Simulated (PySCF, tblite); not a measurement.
**C3H6BrClSi2: geometry, infrared bands and NMR shifts**

What infrared bands and NMR shifts should C3H6BrClSi2 (`C#C[Si@H](Br)[SiH2]CCl`) show?

The runs use tblite 0.8.0 and PySCF 2.14.0, with density-fitted response routines of our own; the level of theory stands in each step. All values are computed, except where a source is named. Atoms count from 0, in the outputs and in this text.

**1. The starting structure**

13 atoms, charge 0, multiplicity 1; geometry from: force field or distance geometry start.

Bonds of the start (Å): C0–C1 1.22, C1–Si2 1.81, Si2–Br3 2.24, Si2–Si4 2.24, Si4–C5 1.85, C5–Cl6 1.78, C0–H7 1.06, Si2–H8 1.47, Si4–H9 1.47, Si4–H10 1.49, C5–H11 1.12, C5–H12 1.09.

**2. Relaxing the molecule with GFN2-xTB**

The job: settings as JSON, then the geometry in Å.

```
{"job": {"kind": "relax", "xc": "GFN2-xTB", "basis": "xTB"}, "charge": 0, "multiplicity": 1}
C      2.362900     1.818300    -0.329800
C      1.882400     0.702800    -0.187700
Si     1.236000    -0.972500     0.055200
Br     2.405400    -2.360100    -1.265600
Si    -0.934900    -0.941400    -0.502800
C     -1.824000     0.590600     0.043700
Cl    -2.843100     1.292400    -1.240200
H      2.762200     2.790300    -0.472700
H      1.285500    -1.334500     1.481000
H     -1.161700    -1.201800    -1.935500
H     -1.529700    -2.109900     0.196800
H     -2.514700     0.359500     0.898700
H     -1.130700     1.366800     0.379800
```

Run with:

```console
$ OMP_NUM_THREADS=1 python probes_run.py task.json out
```

This one command runs all jobs of the session in turn.

Output:

```text
step      E/eV     max force
  0    -585.38792    2.922
  1    -585.37416    6.394
  2    -585.51739    0.691
  3    -585.53733    0.496
  4    -585.57387    0.521
  5    -585.61606    0.792
  6    -585.63736    0.451
  7    -585.64709    0.228
  8    -585.65323    0.217
  9    -585.66088    0.354
 10    -585.66892    0.320
 11    -585.67388    0.159
 12    -585.67591    0.101
 13    -585.67711    0.112
 14    -585.67871    0.132
 15    -585.68055    0.122
 16    -585.68176    0.063
 17    -585.68226    0.054
 18    -585.68260    0.052
 19    -585.68303    0.072
 20    -585.68368    0.083
 21    -585.68440    0.067
 22    -585.68498    0.067
 23    -585.68536    0.058
 24    -585.68568    0.045
 25    -585.68594    0.047
 26    -585.68612    0.034
 27    -585.68623    0.028
 28    -585.68635    0.031
 29    -585.68653    0.046
 30    -585.68676    0.055
 31    -585.68700    0.045
 32    -585.68718    0.040
 33    -585.68733    0.040
 34    -585.68751    0.038
 35    -585.68779    0.056
 36    -585.68821    0.071
 37    -585.68869    0.062
 38    -585.68917    0.055
 39    -585.68961    0.052
 40    -585.69008    0.078
 41    -585.69072    0.093
 42    -585.69150    0.089
 43    -585.69230    0.085
 44    -585.69320    0.085
 45    -585.69451    0.139
 46    -585.69670    0.202
 47    -585.69981    0.251
 48    -585.70220    0.216
 49    -585.68949    0.505
 50    -585.70483    0.091
 51    -585.70560    0.084
 52    -585.70791    0.138
 53    -585.70948    0.149
 54    -585.71800    0.136
 55    -585.71968    0.098
 56    -585.72118    0.124
 57    -585.72273    0.098
 58    -585.72504    0.105
 59    -585.72663    0.097
 60    -585.72821    0.083
 61    -585.72920    0.094
 62    -585.72996    0.098
 63    -585.73090    0.083
 64    -585.73231    0.088
 65    -585.73364    0.111
 66    -585.73482    0.105
 67    -585.73565    0.057
 68    -585.73611    0.044
 69    -585.73637    0.044
 70    -585.73666    0.050
 71    -585.73715    0.071
 72    -585.73778    0.059
 73    -585.73830    0.059
 74    -585.73866    0.062
 75    -585.73893    0.063
 76    -585.73924    0.061
 77    -585.73985    0.057
 78    -585.74037    0.058
 79    -585.74097    0.058
 80    -585.74134    0.030
 81    -585.74150    0.021
 82    -585.74156    0.021
 83    -585.74164    0.022
 84    -585.74175    0.028
 85    -585.74189    0.033
 86    -585.74202    0.027
 87    -585.74211    0.025
 88    -585.74215    0.019
 89    -585.74220    0.016
 90    -585.74226    0.021
 91    -585.74236    0.035
 92    -585.74247    0.042
 93    -585.74257    0.035
 94    -585.74264    0.017
 95    -585.74267    0.014
 96    -585.74269    0.012
 97    -585.74272    0.018
 98    -585.74277    0.022
 99    -585.74286    0.035
100    -585.74299    0.042
101    -585.74311    0.030
102    -585.74317    0.022
103    -585.74320    0.017
104    -585.74322    0.016
105    -585.74326    0.025
106    -585.74328    0.085
107    -585.74333    0.015
108    -585.74334    0.013
109    -585.74335    0.010
110    -585.74337    0.010
111    -585.74340    0.021
112    -585.74345    0.025
113    -585.74351    0.019
114    -585.74354    0.012
115    -585.74355    0.010
116    -585.74357    0.013
117    -585.74359    0.019
118    -585.74364    0.022
119    -585.74369    0.021
120    -585.74373    0.016
121    -585.74375    0.011
122    -585.74378    0.013
123    -585.74380    0.012
124    -585.74381    0.008
```

Step by step: (not every step is listed) (the energy doesn't fall at every step)

| step | energy from step 0 (eV) | largest force (eV/Å) |
| --- | --- | --- |
| 0 | 0.0000 | 2.9220 |
| 1 | 0.0138 | 6.3937 |
| 2 | -0.1295 | 0.6912 |
| 3 | -0.1494 | 0.4959 |
| 4 | -0.1860 | 0.5212 |
| 5 | -0.2281 | 0.7917 |
| 6 | -0.2494 | 0.4508 |
| 7 | -0.2592 | 0.2277 |
| 8 | -0.2653 | 0.2172 |
| 19 | -0.2951 | 0.0717 |
| 30 | -0.2988 | 0.0549 |
| 41 | -0.3028 | 0.0934 |
| 52 | -0.3200 | 0.1377 |
| 63 | -0.3430 | 0.0827 |
| 74 | -0.3507 | 0.0618 |
| 85 | -0.3540 | 0.0325 |
| 96 | -0.3548 | 0.0115 |
| 107 | -0.3554 | 0.0146 |
| 118 | -0.3557 | 0.0216 |
| 119 | -0.3558 | 0.0212 |
| 120 | -0.3558 | 0.0157 |
| 121 | -0.3558 | 0.0110 |
| 122 | -0.3559 | 0.0135 |
| 123 | -0.3559 | 0.0124 |
| 124 | -0.3559 | 0.0084 |

Distances of close pairs at the start and the end, largest changes first:

| bond | before (Å) | after (Å) | change (Å) |
| --- | --- | --- | --- |
| Si2–Si4 | 2.242 | 2.318 | +0.076 |
| Si4–C5 | 1.854 | 1.908 | +0.054 |
| C1–Si2 | 1.812 | 1.849 | +0.037 |
| C5–H11 | 1.123 | 1.088 | -0.035 |
| Si4–H10 | 1.486 | 1.466 | -0.020 |
| C0–C1 | 1.223 | 1.203 | -0.020 |
| Si4–H9 | 1.474 | 1.465 | -0.009 |
| C0–H7 | 1.060 | 1.052 | -0.008 |

The end geometry stands in the next job.

**3. Infrared spectrum with GFN2-xTB**

The job: settings as JSON, then the geometry in Å.

```
{"job": {"kind": "ir", "xc": "GFN2-xTB", "basis": "xTB"}, "charge": 0, "multiplicity": 1}
C      2.609346     1.749268    -0.303408
C      2.036600     0.713213    -0.090660
Si     1.147703    -0.886752     0.172553
Br     2.408131    -2.400841    -0.914685
Si    -0.998654    -0.920193    -0.702653
C     -1.907157     0.585527     0.036559
Cl    -3.586039     0.581218    -0.574645
H      3.116600     2.654516    -0.478294
H      1.368538    -1.250847     1.573387
H     -1.027754    -0.795856    -2.161912
H     -1.730077    -2.125398    -0.301886
H     -1.972006     0.558846     1.122210
H     -1.469620     1.537785    -0.255544
```

Output:

```text
mode    cm-1     km/mol
  1      18.7      1.01
  2      41.5      3.24
  3      47.0      5.80
  4      77.3      4.16
  5     108.1      2.21
  6     113.6      0.76
  7     170.9      3.72
  8     244.3     28.47
  9     260.2     25.28
 10     357.6     36.18
 11     392.0      8.34
 12     474.4     25.10
 13     543.7      9.14
 14     601.6    439.24
 15     642.1    386.02
 16     666.9     13.04
 17     677.2    144.83
 18     685.8     42.52
 19     698.4    151.71
 20     699.8     31.30
 21     727.8     43.22
 22     753.0    106.63
 23     775.2    127.38
 24    1093.3      1.77
 25    1190.1      2.69
 26    1437.7      6.92
 27    2199.1     40.13
 28    2231.4     52.93
 29    2242.4    224.97
 30    2252.0    305.75
 31    2985.3      8.02
 32    2989.2      4.74
 33    3356.7      0.08
```

The strongest bands and the atoms that carry them (share of the mass-weighted mode):

| cm⁻¹ | km/mol | atoms |
| --- | --- | --- |
| 602 | 439.2 | H8 75 % |
| 642 | 386.0 | H8 66 % |
| 677 | 144.8 | H7 67 %, C0 15 % |
| 698 | 151.7 | Si2 40 %, C0 18 %, H7 15 %, H8 13 % |
| 753 | 106.6 | C5 46 %, H9 12 %, Si4 12 %, H10 11 % |
| 775 | 127.4 | H9 36 %, H10 35 %, C5 13 % |
| 2242 | 225.0 | H10 85 %, H8 11 % |
| 2252 | 305.8 | H9 83 %, H8 14 % |

**4. Nuclear shieldings: PBE0/pcSseg-1**

Settings changed since step 3:

```diff
@@ -1,2 +1,2 @@
-{"job": {"kind": "ir", "xc": "GFN2-xTB", "basis": "xTB"}, "charge": 0, "multiplicity": 1}
+{"job": {"kind": "nmr", "xc": "PBE0", "basis": "pcSseg-1"}, "charge": 0, "multiplicity": 1}
 C      2.609346     1.749268    -0.303408
```

With the program's defaults for keys left out, this is: GIAO PBE0/pcSseg-1 NMR shielding, non-relativistic, gas phase.

Output:

```text
coarse grid: 56848 points
cycle   1  E = -3730.0322885812  dE = -6.647e-01  |g| = 7.788e-01  |ddm| = 3.550e+00
cycle   2  E = -3730.0335997246  dE = -1.311e-03  |g| = 5.050e-01  |ddm| = 1.094e+00
cycle   3  E = -3730.0819852695  dE = -4.839e-02  |g| = 1.398e-01  |ddm| = 6.914e-01
cycle   4  E = -3730.0875000408  dE = -5.515e-03  |g| = 2.963e-02  |ddm| = 1.887e-01
cycle   5  E = -3730.0876204049  dE = -1.204e-04  |g| = 7.824e-03  |ddm| = 3.011e-02
cycle   6  E = -3730.0876351634  dE = -1.476e-05  |g| = 2.408e-03  |ddm| = 1.051e-02
cycle   7  E = -3730.0876362106  dE = -1.047e-06  |g| = 1.330e-03  |ddm| = 2.688e-03
final grid: 114528 points
cycle   8  E = -3730.0876154908  dE =  1.754e-06  |g| = 2.961e-03  |ddm| = 3.510e-03
cycle   9  E = -3730.0876058814  dE =  9.609e-06  |g| = 6.787e-03  |ddm| = 6.750e-03
cycle  10  E = -3730.0876177155  dE = -1.183e-05  |g| = 2.660e-04  |ddm| = 4.587e-03
cycle  11  E = -3730.0876177284  dE = -1.292e-08  |g| = 1.404e-05  |ddm| = 2.983e-04
cycle  12  E = -3730.0876177285  dE = -4.002e-11  |g| = 5.577e-06  |ddm| = 2.299e-05
converged SCF energy = -3730.0876177285

GIAO shielding tensors (ppm)
atom      isotropic    diamagn.    paramagn.     s11        s22        s33       span
  0 C       77.885     259.824    -181.939     -2.930      2.949    233.637    236.567
  1 C       99.594     261.394    -161.801     -3.301     10.787    291.295    294.597
  2 Si     388.935     877.244    -488.309    354.525    380.167    432.113     77.588
  3 Br    2711.271    3122.821    -411.550   2458.974   2814.725   2860.114    401.140
  4 Si     412.475     879.193    -466.718    375.303    399.102    463.020     87.717
  5 C      158.589     251.422     -92.832    137.264    142.261    196.242     58.978
  6 Cl     891.827    1143.837    -252.010    783.746    791.226   1100.509    316.763
  7 H       29.318      32.739      -3.421     24.238     24.673     39.042     14.803
  8 H       26.020      27.310      -1.290     22.025     24.523     31.512      9.487
  9 H       27.513      28.454      -0.941     23.709     27.403     31.427      7.718
 10 H       27.637      28.252      -0.615     23.569     27.337     32.005      8.436
 11 H       28.819      30.155      -1.336     22.331     29.159     34.965     12.635
 12 H       28.579      30.822      -2.243     21.905     28.630     35.201     13.296
```

Wall time 73 s (1 thread of Arm Neoverse N1, shared host); peak memory 0.8 GiB.

Shifts follow as δ = σ(reference) − σ, with reference shieldings (ppm) from runs at the same level and on the same kind of geometry: 1H TMS 31.72, 13C TMS 186.9, 29Si TMS 349.2, 35Cl HCl 950, 79Br HBr 2622. The references are single molecules in the gas phase.

| atoms | environment | σ (ppm) | δ (ppm) | δ scaled to CDCl3 |
| --- | --- | --- | --- | --- |
| C0 | terminal alkyne carbon | 77.9 | 109.0 | 104.5 |
| C1 | alkyne carbon | 99.6 | 87.3 | 83.3 |
| C5 | sp3 CH2 bonded to Cl and Si | 158.6 | 28.3 | 25.7 |
| H8 | hydrogen on a silicon bonded to C, Br, Si | 26.02 | 5.70 | – |
| H9 | hydrogen on a silicon bonded to C, Si | 27.51 | 4.20 | – |
| H10 | hydrogen on a silicon bonded to C, Si | 27.64 | 4.08 | – |
| H12 | hydrogen on an sp3 CH2 bonded to Cl and Si | 28.58 | 3.14 | 3.06 |
| H11 | hydrogen on an sp3 CH2 bonded to Cl and Si | 28.82 | 2.90 | 2.84 |
| H7 | hydrogen on a terminal alkyne carbon | 29.32 | 2.40 | 2.37 |
| Si2 | silicon bonded to C, Br, Si, H | 388.9 | -39.8 | – |
| Si4 | silicon bonded to C, Si, 2 H | 412.5 | -63.3 | – |
| Br3 | bromine bonded to Si | 2711 | -89 | – |
| Cl6 | chlorine bonded to C | 892 | 58 | – |

The scaled column applies a straight-line fit of computed shieldings to shifts measured in CDCl3, with any fitted terms for Cl, Br or S neighbours (root-mean-square error 0.16 ppm for H, 1.9 ppm for C).

Charges from the same density, by scheme (e):

| atoms | Mulliken | IAO | Hirshfeld | ESP fit |
| --- | --- | --- | --- | --- |
| C0 | -0.18 | -0.17 | -0.07 | -0.39 |
| C1 | -0.18 | -0.33 | -0.16 | 0.01 |
| Si2 | 0.62 | 0.58 | 0.28 | -0.03 |
| Br3 | -0.36 | -0.26 | -0.12 | -0.12 |
| Si4 | 0.39 | 0.49 | 0.25 | 0.45 |
| C5 | -0.51 | -0.52 | -0.12 | -0.36 |
| Cl6 | -0.15 | -0.09 | -0.07 | -0.15 |

Mayer bond orders: C0–C1 2.55, C1–Si2 0.90, Si2–Br3 0.91, Si2–Si4 0.88, Si4–C5 0.84, C5–Cl6 0.96.

The fields below are evaluated on a grid from the run's orbitals.

Frontier orbitals at PBE0/pcSseg-1, with the share of their density that lies nearest to each atom:

| orbital | energy (eV) | lies on |
| --- | --- | --- |
| HOMO | -7.90 | Br3 32 %; Cl6 25 %; Si4 11 % |
| LUMO | -1.53 | Si2 25 %; Br3 14 %; C0, C1 about 10 % each |

ELF in a plane through or near 6 of the atoms.

Values, 10 rows by 14 columns:
```
0.00 0.00 0.00 0.00 0.00 0.00 0.00 0.00 0.00 0.00 0.00 0.00 0.00 0.00
0.00 0.00 0.00 0.00 0.00 0.00 0.00 0.00 0.00 0.00 0.00 0.00 0.00 0.00
0.00 0.00 0.37 0.86 0.09 0.04 0.00 0.01 0.26 0.01 0.12 0.33 0.02 0.00
0.00 0.00 0.89 0.99 0.66 0.53 0.04 0.82 1.00 0.35 0.75 0.91 0.35 0.01
0.00 0.00 0.22 0.66 0.80 0.70 0.16 0.06 0.72 0.45 0.56 0.35 0.53 0.02
0.00 0.00 0.09 0.47 0.69 0.91 0.44 0.67 0.23 0.53 0.09 0.71 0.30 0.00
0.00 0.00 0.00 0.14 0.35 0.62 0.30 0.85 0.11 0.99 0.81 0.01 0.00 0.00
0.00 0.00 0.08 0.79 0.26 0.21 0.57 0.02 0.49 0.99 0.90 0.01 0.00 0.00
0.00 0.00 0.01 0.57 0.84 0.85 0.71 0.02 0.00 0.03 0.00 0.00 0.00 0.00
0.00 0.00 0.00 0.02 0.18 0.25 0.06 0.00 0.00 0.00 0.00 0.00 0.00 0.00
```
The map spans 12.2 Å across and 10.8 Å up, centred on the molecule. Atoms in the plane (x, y in Å): C0 (-2.8, 1.3), C1 (-2.1, 0.4), Si4 (1.1, -0.8), Cl6 (3.5, 1.1), H7 (-3.5, 2.1), H12 (1.2, 1.7).

log10 of the density (e/Å³) in the same plane.

Values, 10 rows by 14 columns:
```
-4.0 -4.0 -4.0 -4.0 -4.0 -4.0 -4.0 -4.0 -4.0 -4.0 -4.0 -4.0 -4.0 -4.0
-4.0 -4.0 -4.0 -3.7 -3.9 -4.0 -4.0 -4.0 -4.0 -4.0 -4.0 -4.0 -4.0 -4.0
-4.0 -3.6 -2.2 -1.4 -1.9 -2.4 -3.3 -2.8 -2.1 -2.3 -2.0 -1.9 -2.6 -3.9
-4.0 -3.0 -1.2  0.2 -0.3 -1.2 -2.1 -1.4 -0.2 -0.8 -0.4 -0.2 -1.4 -2.8
-4.0 -3.0 -1.6 -0.1  0.4 -0.2 -1.3 -1.3 -0.2  0.0  0.2  0.9 -0.9 -2.5
-4.0 -3.7 -2.3 -1.2 -0.3 -0.2 -0.6 -0.4  0.4 -0.5 -1.1 -1.0 -1.8 -3.1
-4.0 -4.0 -2.9 -1.5 -0.8 -0.4 -0.4 -0.4 -0.2 -0.1 -1.1 -2.4 -3.5 -4.0
-4.0 -4.0 -2.4 -0.8  0.4  0.5 -0.6 -1.7 -1.4 -1.0 -1.7 -2.8 -4.0 -4.0
-4.0 -4.0 -2.7 -1.2 -0.3 -0.2 -1.1 -2.4 -2.8 -2.7 -3.0 -3.8 -4.0 -4.0
-4.0 -4.0 -4.0 -2.6 -2.0 -1.9 -2.4 -3.8 -4.0 -4.0 -4.0 -4.0 -4.0 -4.0
```
The map spans 12.2 Å across and 10.8 Å up, centred on the molecule. Atoms in the plane (x, y in Å): C0 (-2.8, 1.3), C1 (-2.1, 0.4), Si4 (1.1, -0.8), Cl6 (3.5, 1.1), H7 (-3.5, 2.1), H12 (1.2, 1.7).

On the surface of density 0.002 e/bohr³ the electrostatic potential runs from -0.65 V near Br3 to 1.81 V near H7.

**5. Summary of results**

| quantity | value |
| --- | --- |
| strongest single infrared mode (GFN2-xTB) | 602 cm⁻¹, 439 km/mol |
| zero-point energy (GFN2-xTB) | 45.4 kcal/mol |
| 13C shifts against TMS (PBE0/pcSseg-1) | 109.0, 87.3, 28.3 ppm |
| 1H shifts against TMS (PBE0/pcSseg-1) | 5.70, 4.20, 4.08, 3.14, 2.90, 2.40 ppm |
| 29Si shifts against TMS (PBE0/pcSseg-1) | -39.8, -63.3 ppm |
| 79Br shifts against HBr (PBE0/pcSseg-1) | -89 ppm |
| 35Cl shifts against HCl (PBE0/pcSseg-1) | 58 ppm |
| surface potential, least and greatest | -0.65 V and 1.81 V |

The optimisation took 124 steps and gained 0.356 eV; among the close pairs (by a distance rule), Si2–Si4 changed most, from 2.242 to 2.318 Å. All 33 modes are real, so the xTB geometry is a minimum. The strongest single mode, at 602 cm⁻¹, moves mainly H8. Unscaled tight-binding wavenumbers are off by several per cent, some by more. Its intensities can rank the bands wrongly. At PBE0/pcSseg-1: Shielding is most anisotropic at Br3 (span 401 ppm, paramagnetic term -412 ppm). At PBE0/pcSseg-1, counted by nearest atom on the grid, the HOMO lies on Br3 32 %; Cl6 25 %, the LUMO on Si2 25 %; Br3 14 %. Spin-orbit coupling is left out, which matters for shieldings and couplings at and beside the heavy atoms.
